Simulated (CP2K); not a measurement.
# SiNH3OF (SMILES [NH][SiH](O)F): PM3

What is the vertical doublet–quartet gap of SiNH3OF at PM3? 

Program for the calculation: CP2K 2026.2.

1 further run of the same task is left out (it didn't finish).

### Step 1. The system as given

The species is SiNH3OF (7 atoms), meant as a doublet with charge 0. As SMILES, `[NH][SiH](O)F`. The coordinates come from a GFN2-xTB relaxation. This is one conformer, not always the lowest.

Bond lengths: N1–Si2 1.690 Å, Si2–O3 1.609 Å, Si2–F4 1.611 Å, N1–H5 1.005 Å, Si2–H6 1.459 Å, O3–H7 0.952 Å. Angles: N1–Si2–O3 111.4°, N1–Si2–F4 113.2°, O3–Si2–F4 107.1°, N1–Si2–H6 112.4°, O3–Si2–H6 108.1°, F4–Si2–H6 104.1°, Si2–N1–H5 125.3°, Si2–O3–H7 121.3°.

### Step 2. Energy and gradient at PM3

Contents of molecule.inp:

```
&GLOBAL
  PROJECT_NAME molecule
  RUN_TYPE ENERGY_FORCE
  PRINT_LEVEL MEDIUM
&END GLOBAL

&FORCE_EVAL
  METHOD Quickstep
  &DFT
    MULTIPLICITY 2
    SPIN_POLARIZED T
    &QS
      METHOD PM3
      EPS_DEFAULT 1.0E-10
      &SE
        &COULOMB
          CUTOFF [angstrom] 50
          RC_RANGE [angstrom] 0
        &END COULOMB
        &EXCHANGE
          CUTOFF [angstrom] 50
          RC_RANGE [angstrom] 0
        &END EXCHANGE
      &END SE
    &END QS
    &POISSON
      PERIODIC NONE
      POISSON_SOLVER ANALYTIC
    &END POISSON
    &SCF
      SCF_GUESS ATOMIC
      EPS_SCF 1.0E-06
      MAX_SCF 100
      ADDED_MOS 4
      &DIAGONALIZATION
        ALGORITHM STANDARD
      &END DIAGONALIZATION
      &MIXING
        METHOD DIRECT_P_MIXING
        ALPHA 0.4
      &END MIXING
    &END SCF
    &PRINT
      &MOMENTS
        PERIODIC F
        REFERENCE COM
        MAX_MOMENT 1
      &END MOMENTS
      &MO ON
        ENERGIES T
        OCCUPATION_NUMBERS T
        NDIGITS 6
        &EACH
          QS_SCF 0
        &END EACH
        ADD_LAST NUMERIC
      &END MO
      &HIRSHFELD OFF
      &END HIRSHFELD
    &END PRINT
  &END DFT
  &SUBSYS
    &CELL
      ABC 13.4 12.7 12.7
      PERIODIC NONE
    &END CELL
    &COORD
      N      5.936250     7.350355     5.152305
      Si     6.392590     6.333275     6.422575
      O      7.909020     5.823415     6.251095
      F      5.463680     5.023355     6.552505
      H      5.002350     7.676645     4.976245
      H      6.276600     6.982615     7.723755
      H      8.397650     5.986485     5.449915
    &END COORD
  &END SUBSYS
  &PRINT
    &FORCES ON
    &END FORCES
  &END PRINT
&END FORCE_EVAL
```

Started as:

```console
$ OMP_NUM_THREADS=1 cp2k.psmp -i molecule.inp > molecule.out 2>&1
```

The log of the run:

```text
CP2K| version string:                                       CP2K version 2026.2
[...]
 GLOBAL| Method name                                                        CP2K
[...]
 GLOBAL| Run type                                                   ENERGY_FORCE
[...]
                             - Atoms:                                          7
[...]
                             - Spherical basis functions:                     19
[...]
 Number of electrons:                                                         13
[...]
     1 P_Mix/Diag. 0.40E+00    0.0     0.41224368       -33.1020888968 -3.31E+01
[...]
    26 DIIS/Diag.  0.39E-06    0.0     0.00000039       -37.3897926600 -2.75E-12
  *** SCF run converged in    26 steps ***
  Core-core repulsion energy [eV]:                           1344.58909137939759
  Core Hamiltonian energy [eV]:                             -1711.68356852421221
  Two-electron integral energy [eV]:                        -1300.66704648728000
  Electronic energy [eV]:                                   -2362.01709176785243
  Total energy [eV]:                                        -1017.42800038845462
  Atomic reference energy [eV]:                              1011.26164576108738
  Heat of formation [kcal/mol]:                              -142.19952709929839
[...]
 SE_DIPOLE| Moment [Debye]          0.67452581      -1.32060814       0.58789392
 SE_DIPOLE| Derivative [a.u.]       0.00000000       0.00000000       0.00000000
 ENERGY| Total FORCE_EVAL ( QS ) energy [hartree]            -37.389792660005895
 FORCES| Atomic forces [hartree/bohr]
 FORCES|   Atom     x               y               z               |f|
 FORCES|      1 -2.96653538E-02  3.50282212E-02 -3.38909507E-02   5.70579183E-02
 FORCES|      2 -3.99489888E-02 -2.41886551E-02  3.42352737E-02   5.79056708E-02
 FORCES|      3  5.67653806E-02 -1.65263799E-02 -1.38970559E-02   6.07334984E-02
 FORCES|      4  3.80764468E-03  1.78167961E-03 -6.66942262E-03   7.88376422E-03
 FORCES|      5  1.43016036E-02 -5.85110064E-03  1.52314077E-04   1.54529752E-02
 FORCES|      6 -7.36999769E-04  1.35759464E-02  1.38692849E-02   1.94218061E-02
 FORCES|      7 -4.52328643E-03 -3.81971163E-03  6.20055652E-03   8.57305186E-03
 FORCES| Sum    -3.05311332E-16  5.82867088E-16  3.33066907E-16
 FORCES| Total atomic force                                       7.37483977E-16
[...]
```

Run time: 0.3 s. Hardware: 1 thread of Arm Neoverse V1, shared host.

### Step 3. The quartet at the same level

Contents of job.inp:

```
&global
   project job
   run_type ENERGY_FORCE
   print_level MEDIUM
&end global

&force_eval
   method QUICKSTEP
   &dft
      multiplicity 4
      lsd T
      &qs
         method PM3
         eps_default 1.0E-10
         &se
            &coulomb
               cutoff [angstrom] 50
               rc_range [angstrom] 0
            &end coulomb
            &exchange
               cutoff [angstrom] 50
               rc_range [angstrom] 0
            &end exchange
         &end se
      &end qs
      ! no periodic images
      &poisson
         periodic NONE
         poisson_solver ANALYTIC
      &end poisson
      &scf
         scf_guess ATOMIC
         eps_scf 1.0E-06
         max_scf 40
         &ot
            minimizer DIIS
            preconditioner FULL_SINGLE_INVERSE
         &end ot
         &outer_scf
            eps_scf 1.0E-06
            max_scf 10
         &end outer_scf
      &end scf
      &print
         &moments
            periodic F
            reference COM
            max_moment 1
         &end moments
         &mo_cubes
            nlumo 5
            nhomo -1
            write_cube F
         &end mo_cubes
         &hirshfeld OFF
         &end hirshfeld
      &end print
   &end dft
   ! atoms, cell and kinds
   &subsys
      ! box in angstrom
      &cell
         abc 13.4 12.7 12.7
         periodic NONE
      &end cell
      &coord
         N      5.936250     7.350355     5.152305
         Si     6.392590     6.333275     6.422575
         O      7.909020     5.823415     6.251095
         F      5.463680     5.023355     6.552505
         H      5.002350     7.676645     4.976245
         H      6.276600     6.982615     7.723755
         H      8.397650     5.986485     5.449915
      &end coord
   &end subsys
   &print
      &forces ON
      &end forces
   &end print
&end force_eval
```

Started as:

```console
$ OMP_NUM_THREADS=1 cp2k.psmp job.inp > job.out
```

The log of the run:

```text
CP2K| version string:                                       CP2K version 2026.2
[...]
 GLOBAL| Method name                                                        CP2K
[...]
 GLOBAL| Run type                                                   ENERGY_FORCE
[...]
                             - Atoms:                                          7
[...]
                             - Spherical basis functions:                     19
[...]
 Number of electrons:                                                         14
[...]
     1 OT DIIS     0.80E-01    0.0     0.18307616       -33.7377089582 -3.37E+01
[...]
    16 OT DIIS     0.80E-01    0.0     0.00000089       -37.2744851623 -1.37E-09
  *** SCF run converged in    16 steps ***
  Core-core repulsion energy [eV]:                           1344.58909137939759
  Core Hamiltonian energy [eV]:                             -1696.18849993441631
  Two-electron integral energy [eV]:                        -1325.38183050329076
  Electronic energy [eV]:                                   -2358.87941518606158
  Total energy [eV]:                                        -1014.29032380666411
  Atomic reference energy [eV]:                              1011.26164576108738
  Heat of formation [kcal/mol]:                               -69.84298047109255
[...]
 SE_DIPOLE| Moment [Debye]          0.61662783      -3.06745618       2.95413521
 SE_DIPOLE| Derivative [a.u.]       0.00000000       0.00000000       0.00000000
 *** WARNING in qs_scf_post_se.F:140 :: Printing of MO cube files not ***
 *** implemented for Semi-Empirical method.                           ***
 ENERGY| Total FORCE_EVAL ( QS ) energy [hartree]            -37.274485162355575
 FORCES| Atomic forces [hartree/bohr]
 FORCES|   Atom     x               y               z               |f|
 FORCES|      1 -6.65236755E-02  3.29829314E-02 -2.83586984E-02   7.94826330E-02
 FORCES|      2 -1.62883496E-02 -2.67255576E-02  3.71240623E-02   4.85567891E-02
 FORCES|      3  6.45365738E-02 -2.40415058E-02 -7.74805036E-03   6.93036481E-02
 FORCES|      4  2.72906288E-03 -1.96658851E-03 -5.61308308E-03   6.54384873E-03
 FORCES|      5  2.20980265E-02  1.10785476E-02 -1.88607084E-02   3.10931393E-02
 FORCES|      6 -1.05711428E-03  1.20404213E-02  1.59637109E-02   2.00232190E-02
 FORCES|      7 -5.49452373E-03 -3.36824839E-03  7.49276700E-03   9.88313946E-03
 FORCES| Sum     9.99200722E-16 -2.49800181E-16 -3.60822483E-16
 FORCES| Total atomic force                                       1.09132721E-15
[...]
```

Wall time 1.1 s (1 thread of Arm Neoverse V1, shared host).

### Step 4. Summary of results

Level: PM3.

```
                                          quantity            value
                             doublet: total energy     -37.38979 Eh
                            doublet: dipole moment           1.60 D
       doublet: HOMO energy (highest over α and β)         -9.71 eV
        doublet: LUMO energy (lowest over α and β)         -0.05 eV
doublet: heat of formation at this unrelaxed shape  -142.2 kcal/mol
                 doublet: largest force on an atom       3.123 eV/Å
                             quartet: total energy     -37.27449 Eh
                            quartet: dipole moment           4.30 D
quartet: heat of formation at this unrelaxed shape   -69.8 kcal/mol
                 quartet: largest force on an atom       4.087 eV/Å
  vertical energy of the quartet above the doublet         3.138 eV
```

In words: At this shape the quartet lies 3.14 eV (303 kJ/mol) above the doublet. The largest force (doublet) is 3.12 eV/Å: the shape isn't a stationary point for this species at this level.
